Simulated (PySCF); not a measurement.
# trimethylborane (C3H9B): spin-spin couplings at several levels of theory, part 4 of 4

PySCF 2.14.0. Atoms count from 0. Earlier steps stand in the parts before.

### Step 11. Spin-spin couplings: B3LYP/cc-pVTZ

Job settings and geometry (Å):

```
{"job": {"kind": "j", "xc": "B3LYP", "basis": "cc-pVTZ"}, "charge": 0, "multiplicity": 1}
C     -0.299524     1.639593    -0.171789
B      0.137190     0.128105    -0.113973
C      1.655776    -0.270751    -0.019498
C     -0.965059    -0.995598    -0.109908
H     -0.739233     1.892662     0.811922
H      0.507491     2.359347    -0.372937
H     -1.116180     1.798286    -0.896497
H      1.905470    -0.220679     1.059801
H      2.339655     0.430499    -0.521824
H      1.877610    -1.301174    -0.337014
H     -1.966865    -0.663512     0.202277
H     -1.055873    -1.325965    -1.163925
H     -0.678180    -1.893947     0.458353
```

Method: B3LYP/cc-pVTZ indirect spin-spin coupling, non-relativistic, gas phase.

Log:

```text
coarse grid: 9928 points
cycle   1  E = -144.5854050878  dE =  3.070e-03  |g| = 5.806e-01  |ddm| = 7.433e+00
cycle   2  E = -144.5446061693  dE =  4.080e-02  |g| = 6.949e-01  |ddm| = 2.468e+00
cycle   3  E = -144.6739998602  dE = -1.294e-01  |g| = 2.259e-02  |ddm| = 1.379e+00
cycle   4  E = -144.6740803856  dE = -8.053e-05  |g| = 1.706e-02  |ddm| = 7.385e-02
cycle   5  E = -144.6741640728  dE = -8.369e-05  |g| = 5.252e-04  |ddm| = 3.413e-02
cycle   6  E = -144.6741641534  dE = -8.062e-08  |g| = 1.462e-04  |ddm| = 1.591e-03
final grid: 93184 points
cycle   7  E = -144.6700435151  dE = -7.126e-05  |g| = 7.017e-03  |ddm| = 1.031e-01
cycle   8  E = -144.6700390630  dE =  4.452e-06  |g| = 8.155e-03  |ddm| = 2.798e-02
cycle   9  E = -144.6700551431  dE = -1.608e-05  |g| = 2.786e-04  |ddm| = 1.489e-02
cycle  10  E = -144.6700551577  dE = -1.456e-08  |g| = 1.792e-04  |ddm| = 9.665e-04
cycle  11  E = -144.6700551672  dE = -9.480e-09  |g| = 1.270e-05  |ddm| = 3.621e-04
cycle  12  E = -144.6700551672  dE = -4.087e-11  |g| = 2.610e-06  |ddm| = 2.290e-05
converged SCF energy = -144.6700551672

Indirect spin-spin couplings (Hz)
  i      j    bonds     total        FC       PSO       DSO        SD
  0 C    1 B    1     49.548    50.953    -1.955     0.179     0.371
  0 C    2 C    2      5.451     5.713    -0.248    -0.014         -
  0 C    3 C    2      5.642     5.869    -0.214    -0.013         -
  0 C    4 H    1     99.691    97.029     2.141     0.521         -
  0 C    5 H    1    117.713   115.429     1.789     0.494         -
  0 C    6 H    1    108.497   106.020     1.969     0.509         -
  0 C    7 H    3     -0.655    -0.581     0.051    -0.125         -
  0 C    8 H    3      2.878     2.956    -0.072    -0.006         -
  0 C    9 H    3      6.103     6.226     0.241    -0.364         -
  0 C   10 H    3      3.260     3.287    -0.042     0.014         -
  0 C   11 H    3     -0.497    -0.431     0.111    -0.176         -
  0 C   12 H    3      5.024     5.130     0.246    -0.352         -
  1 B    2 C    1     49.259    50.741    -2.011     0.179     0.350
  1 B    3 C    1     49.388    50.847    -1.995     0.179     0.356
  1 B    4 H    2     -4.449    -4.586     0.051    -0.153     0.239
  1 B    5 H    2     -3.675    -3.189    -0.219    -0.318     0.052
  1 B    6 H    2     -3.825    -3.602    -0.101    -0.243     0.121
  1 B    7 H    2     -4.920    -5.212     0.105    -0.112     0.299
  1 B    8 H    2     -3.471    -3.069    -0.179    -0.295     0.071
  1 B    9 H    2     -3.726    -3.281    -0.205    -0.301     0.062
  1 B   10 H    2     -3.589    -3.130    -0.206    -0.309     0.057
  1 B   11 H    2     -4.925    -5.194     0.096    -0.116     0.289
  1 B   12 H    2     -3.526    -3.145    -0.172    -0.285     0.075
  2 C    3 C    2      5.659     5.890    -0.217    -0.013         -
  2 C    4 H    3      0.301     0.380     0.142    -0.222         -
  2 C    5 H    3      3.910     3.965    -0.066     0.010         -
  2 C    6 H    3      3.217     3.331     0.211    -0.325         -
  2 C    7 H    1     96.027    93.281     2.219     0.528         -
  2 C    8 H    1    114.634   112.300     1.837     0.498         -
  2 C    9 H    1    114.858   112.523     1.835     0.500         -
  2 C   10 H    3      6.452     6.565     0.254    -0.367         -
  2 C   11 H    3     -0.597    -0.522     0.054    -0.128         -
  2 C   12 H    3      2.572     2.620    -0.055     0.007         -
  3 C    4 H    3     -0.099    -0.029     0.011    -0.081         -
  3 C    5 H    3      7.196     7.311     0.263    -0.377         -
  3 C    6 H    3      1.595     1.647    -0.046    -0.007         -
  3 C    7 H    3     -0.576    -0.503     0.090    -0.163         -
  3 C    8 H    3      5.420     5.528     0.248    -0.355         -
  3 C    9 H    3      3.156     3.196    -0.056     0.015         -
  3 C   10 H    1    115.747   113.424     1.822     0.500         -
  3 C   11 H    1     96.436    93.706     2.202     0.528         -
  3 C   12 H    1    113.001   110.626     1.871     0.504         -
  4 H    5 H    2    -12.127   -12.189     2.711    -2.648         -
  4 H    6 H    2    -17.300   -17.437     2.523    -2.386         -
  4 H    7 H    4      3.730     3.771     0.146    -0.187         -
  4 H    8 H    4      1.288     1.451     0.902    -1.065         -
  4 H    9 H    4     -1.274    -1.006     1.230    -1.498         -
  4 H   10 H    4      0.209     0.134    -0.403     0.478         -
  4 H   11 H    4      3.980     4.195     1.137    -1.351         -
  4 H   12 H    4      0.516     0.680     0.790    -0.954         -
  5 H    6 H    2     -8.480    -8.496     2.815    -2.798         -
  5 H   10 H    4      0.362     0.598     1.226    -1.462         -
  5 H   12 H    4      0.427     0.703     1.254    -1.530         -
  6 H    7 H    4      0.880     1.153     1.274    -1.547         -
  6 H    8 H    4     -0.406    -0.241     0.830    -0.995         -
  6 H    9 H    4      2.884     3.129     1.081    -1.326         -
  6 H   10 H    4      0.223     0.141    -0.459     0.542         -
  6 H   11 H    4      1.215     1.201    -0.051     0.065         -
  6 H   12 H    4      1.233     1.479     1.236    -1.483         -
  7 H    8 H    2    -15.667   -15.778     2.595    -2.484         -
  7 H    9 H    2    -15.263   -15.373     2.600    -2.490         -
  7 H   10 H    4      0.819     1.015     0.909    -1.105         -
  7 H   11 H    4      4.200     4.435     1.199    -1.435         -
  7 H   12 H    4      0.442     0.433    -0.007     0.015         -
  8 H    9 H    2     -6.754    -6.751     2.860    -2.863         -
  8 H   10 H    4     -0.270     0.010     1.271    -1.552         -
  8 H   11 H    4      0.911     1.084     0.809    -0.982         -
  8 H   12 H    4      0.915     1.153     1.215    -1.453         -
  9 H   10 H    4      0.631     0.868     1.214    -1.451         -
  9 H   11 H    4      0.190     0.159    -0.129     0.160         -
  9 H   12 H    4      0.185     0.074    -0.660     0.771         -
 10 H   11 H    2    -14.454   -14.552     2.629    -2.531         -
 10 H   12 H    2     -7.121    -7.124     2.845    -2.842         -
 11 H   12 H    2    -16.114   -16.236     2.569    -2.447         -
```

Run time: 24 s. Hardware: 1 thread of Arm Neoverse V2, shared host; peak memory 0.81 GiB.

This basis has no tight s functions, so the Fermi-contact terms are rough.

Key values: J(C0,H4) 108.5 Hz, J(C0,B1) 49.4 Hz, J(H4,H5) -12.6 Hz (means over like pairs).

### Step 12. Comparing the runs: spin-spin couplings

Couplings (Hz), each a mean over the pairs like the one named, with basis size and wall time:

| run | C0–H4 | C0–B1 | H4–H5 | C0–C2 | B1–H4 | C0–H7 | functions | time |
| --- | --- | --- | --- | --- | --- | --- | --- | --- |
| LDA/pcJ-1 | 94.4 | 34.6 | -9.4 | 5.6 | -2.9 | 2.6 | 198 | 10 s |
| PBE/pcJ-1 | 112.2 | 44.9 | -13.5 | 5.9 | -3.8 | 3.0 | 198 | 14 s |
| KT2/pcJ-1 | 117.2 | 35.1 | -18.4 | 5.4 | -4.5 | 3.0 | 198 | 15 s |
| PBE0/pcJ-1 | 115.4 | 48.3 | -15.8 | 5.5 | -5.0 | 3.0 | 198 | 17 s |
| B97-2/pcJ-1 | 110.3 | 50.7 | -13.4 | 5.6 | -3.3 | 2.9 | 198 | 16 s |
| CAM-B3LYP/pcJ-1 | 120.5 | 49.6 | -15.6 | 6.1 | -4.9 | 3.2 | 198 | 23 s |
| BHandHLYP/pcJ-1 | 131.7 | 56.9 | -18.8 | 5.8 | -6.2 | 3.3 | 198 | 18 s |
| B3LYP/pcJ-0 | 105.3 | 42.6 | -15.1 | 3.6 | -3.9 | 2.9 | 79 | 4.5 s |
| B3LYP/def2-TZVP | 116.0 | 50.9 | -13.0 | 6.9 | -4.6 | 3.1 | 178 | 15 s |
| B3LYP/cc-pVTZ | 108.5 | 49.4 | -12.6 | 5.6 | -4.0 | 2.7 | 246 | 24 s |

### Step 13. What came out

This closing draws on all 4 parts.

```
                                 quantity                   value
largest coupling of the table (LDA/pcJ-1)  ¹J(C,H) C0–H4, 94.4 Hz
  range of J(C0,H4), mean over like pairs        94.4 to 131.7 Hz
```

What this shows: Single values in the summary come from the first run of each kind that ended normally (LDA/pcJ-1), which need not be the best level. Of the pairs tabulated at LDA/pcJ-1, C0–H4 (mean over like pairs) couples most strongly (94.4 Hz; Fermi contact 92.0 Hz). The coupling C0–H4, as a mean over pairs of its kind, runs from 94.4 Hz (LDA/pcJ-1) to 131.7 Hz (BHandHLYP/pcJ-1). Couplings from bases without tight functions are rough.
